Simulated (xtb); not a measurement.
# GFN0-xTB run of [CH10PSi2]+ (SMILES [SiH3]C[SiH2][PH3+])

Aim: the vertical singlet–triplet gap of [CH10PSi2]+ at GFN0-xTB, from 2 runs. 

The calculation is run with xtb 6.7.1.

3 further runs of the same task are left out: 3 set aside as unsound or not needed.

## 1. Starting point

The species is [CH10PSi2]+ (14 atoms), meant as a singlet with charge +1. As SMILES, `[SiH3]C[SiH2][PH3+]`. The shape is that of a GFN2-xTB optimisation. This is one conformer, not always the lowest.

Bond lengths: Si1–C2 1.948 Å, C2–Si3 1.879 Å, Si3–P4 2.389 Å, Si1–H5 1.459 Å, Si1–H6 1.455 Å, Si1–H7 1.473 Å, C2–H8 1.091 Å, C2–H9 1.092 Å, Si3–H10 1.466 Å, Si3–H11 1.462 Å, P4–H12 1.379 Å, P4–H13 1.377 Å, P4–H14 1.379 Å. Some angles: Si1–C2–Si3 117.8°, C2–Si3–P4 103.9°, Si1–C2–H8 107.2°, Si1–C2–H9 107.9°, Si3–C2–H8 108.3°, Si3–C2–H9 109.4°, C2–Si1–H5 107.3°, C2–Si1–H6 107.4°, C2–Si1–H7 104.1°, C2–Si3–H10 119.3°.

## 2. Energy and gradient at GFN0-xTB

Contents of struc.xyz:

```xyz
14

Si    -0.69315     0.18127     2.00269
C      0.59207    -0.83241     0.94725
Si     0.18547    -1.14777    -0.86017
P      0.11446     1.03778    -1.82243
H     -1.95369    -0.55242     1.97295
H     -0.13009     0.34663     3.33401
H     -0.82041     1.46034     1.28365
H      0.72655    -1.79523     1.44142
H      1.55850    -0.32807     1.01888
H      1.22186    -1.68792    -1.74533
H     -1.16806    -1.57725    -1.20777
H      1.27285     1.78475    -1.79295
H     -0.77168     2.00071    -1.39526
H     -0.13467     1.10958    -3.17695
```

The run is started by

```
$ xtb struc.xyz -c 1 --gfn 0 --grad --json --parallel 1 | tee xtb.out
```

What it wrote, shortened:

```text
* xtb version 6.7.1
[...]
          :  # basis functions                  54          :
[...]
          :  # electrons                        26          :
[...]
 Zeroth order Hamiltonian       ...        0 min,  0.000 sec (  9.211%)
[...]
         ::                     SUMMARY                     ::
         :::::::::::::::::::::::::::::::::::::::::::::::::::::
         :: total energy             -12.122967548045 Eh    ::
         :: gradient norm              0.036650375735 Eh/a0 ::
         :: HOMO-LUMO gap              4.410460445341 eV    ::
         ::.................................................::
         :: H0 energy                -13.523711071023 Eh    ::
         :: repulsion energy           0.156695057791 Eh    ::
         :: electrostat energy         1.247653897294 Eh    ::
         :: -> Gsolv                   0.000000000000 Eh    ::
         ::    -> Gsasa                0.000000000000 Eh    ::
         ::    -> Gshift               0.000000000000 Eh    ::
         :: dispersion energy         -0.003605432107 Eh    ::
         :: short-range corr.          0.000000000000 Eh    ::
         :: add. restraining           0.000000000000 Eh    ::
         :: total charge               1.000000000000 e     ::
         :::::::::::::::::::::::::::::::::::::::::::::::::::::
[...]
        13        2.0000           -0.4309465             -11.7267 (HOMO)
        14                         -0.2688651              -7.3162 (LUMO)
[...]
     #   Z          covCN         q      C6AA      α(0)
     1  14 Si       3.648     0.526   136.772    21.642
     2   6 C        3.592    -0.677    43.329     9.629
     3  14 Si       3.640     0.491   138.038    21.747
     4  15 P        3.832     0.133   157.989    22.522
     5   1 H        0.920    -0.016     3.354     2.864
     6   1 H        0.920    -0.004     3.124     2.764
     7   1 H        0.916    -0.037     3.799     3.048
     8   1 H        0.925     0.247     0.887     1.473
     9   1 H        0.924     0.232     0.949     1.524
    10   1 H        0.918    -0.019     3.418     2.891
    11   1 H        0.919    -0.028     3.603     2.969
    12   1 H        0.977     0.050     2.314     2.377
    13   1 H        0.978     0.043     2.401     2.421
    14   1 H        0.977     0.059     2.206     2.321
[...]
     #   Z sym  total        # sym  WBO       # sym  WBO       # sym  WBO
 ---------------------------------------------------------------------------
     1  14 Si   3.738 --     2 C    0.913     6 H    0.894     5 H    0.891
                             7 H    0.886
     2   6 C    3.828 --     3 Si   0.980     9 H    0.926     8 H    0.923
                             1 Si   0.913
     3  14 Si   3.661 --     2 C    0.980    11 H    0.873    10 H    0.872
                             4 P    0.689
     4  15 P    3.621 --    14 H    0.956    12 H    0.954    13 H    0.954
                             3 Si   0.689
     5   1 H    0.911 --     1 Si   0.891
     6   1 H    0.912 --     1 Si   0.894
     7   1 H    0.904 --     1 Si   0.886
     8   1 H    0.987 --     2 C    0.923
     9   1 H    0.985 --     2 C    0.926
[...]
          | TOTAL ENERGY              -12.122967548045 Eh   |
          | GRADIENT NORM               0.036650375735 Eh/α |
          | HOMO-LUMO GAP               4.410460445341 eV   |
           -------------------------------------------------
[...]
```

Standard error:

```text
normal termination of xtb
```

Wall time 0.03 s (1 thread of Intel Xeon 6975P-C (Granite Rapids), shared host).

## 3. The triplet

Contents of coord:

```
$coord angs
    -0.6931500     0.1812700     2.0026900  Si
     0.5920700    -0.8324100     0.9472500  C
     0.1854700    -1.1477700    -0.8601700  Si
     0.1144600     1.0377800    -1.8224300  P
    -1.9536900    -0.5524200     1.9729500  H
    -0.1300900     0.3466300     3.3340100  H
    -0.8204100     1.4603400     1.2836500  H
     0.7265500    -1.7952300     1.4414200  H
     1.5585000    -0.3280700     1.0188800  H
     1.2218600    -1.6879200    -1.7453300  H
    -1.1680600    -1.5772500    -1.2077700  H
     1.2728500     1.7847500    -1.7929500  H
    -0.7716800     2.0007100    -1.3952600  H
    -0.1346700     1.1095800    -3.1769500  H
$end
```

The run is started by

```
$ xtb coord --json --gfn 0 --chrg 1 --uhf 2 --grad -P 1 | tee out.txt
```

What it wrote, shortened:

```text
* xtb version 6.7.1
[...]
          :  # basis functions                  54          :
[...]
          :  # electrons                        26          :
[...]
 Zeroth order Hamiltonian       ...        0 min,  0.000 sec ( 10.374%)
[...]
         ::                     SUMMARY                     ::
         :::::::::::::::::::::::::::::::::::::::::::::::::::::
         :: total energy             -11.960988229796 Eh    ::
         :: gradient norm              0.063141816709 Eh/a0 ::
         :: HOMO-LUMO gap              0.677822716467 eV    ::
         ::.................................................::
         :: H0 energy                -13.361731752774 Eh    ::
         :: repulsion energy           0.156695057791 Eh    ::
         :: electrostat energy         1.247653897294 Eh    ::
         :: -> Gsolv                   0.000000000000 Eh    ::
         ::    -> Gsasa                0.000000000000 Eh    ::
         ::    -> Gshift               0.000000000000 Eh    ::
         :: dispersion energy         -0.003605432107 Eh    ::
         :: short-range corr.          0.000000000000 Eh    ::
         :: add. restraining           0.000000000000 Eh    ::
         :: total charge               1.000000000000 e     ::
         :::::::::::::::::::::::::::::::::::::::::::::::::::::
[...]
        14        1.0000           -0.2688651              -7.3162 (HOMO)
        15        0.0000           -0.2439556              -6.6384 (LUMO)
[...]
          | TOTAL ENERGY              -11.960988229796 Eh   |
          | GRADIENT NORM               0.063141816709 Eh/α |
          | HOMO-LUMO GAP               0.677822716467 eV   |
           -------------------------------------------------
[...]
```

Standard error:

```text
normal termination of xtb
```

Wall time 0.029 s (1 thread of Intel Xeon 6975P-C (Granite Rapids), shared host).

## 4. What came out

At GFN0-xTB:

| quantity | value |
| --- | --- |
| singlet: total energy | -12.12297 Eh |
| singlet: HOMO energy | -11.73 eV |
| singlet: LUMO energy | -7.32 eV |
| singlet: HOMO–LUMO gap | 4.41 eV |
| singlet: dispersion energy | -9.47 kJ/mol |
| singlet: largest force on an atom | 1.185 eV/Å |
| singlet: mean polarisability (D4 model) | 100.2 bohr³ |
| triplet: total energy | -11.96099 Eh |
| triplet: HOMO energy (partly filled) | -7.32 eV |
| triplet: LUMO energy | -6.64 eV |
| triplet: dispersion energy | -9.47 kJ/mol |
| triplet: largest force on an atom | 2.379 eV/Å |
| triplet: mean polarisability (D4 model) | 100.2 bohr³ |
| vertical energy of the triplet above the singlet | 4.408 eV |

In words: The method runs without spin polarisation, so open shells lack the exchange term that lowers high spin: such gaps come out too high and can have the wrong sign. The largest force (singlet) is 1.19 eV/Å: the shape isn't a stationary point for this species at this level. At this shape the triplet lies 4.41 eV (425 kJ/mol) above the singlet.
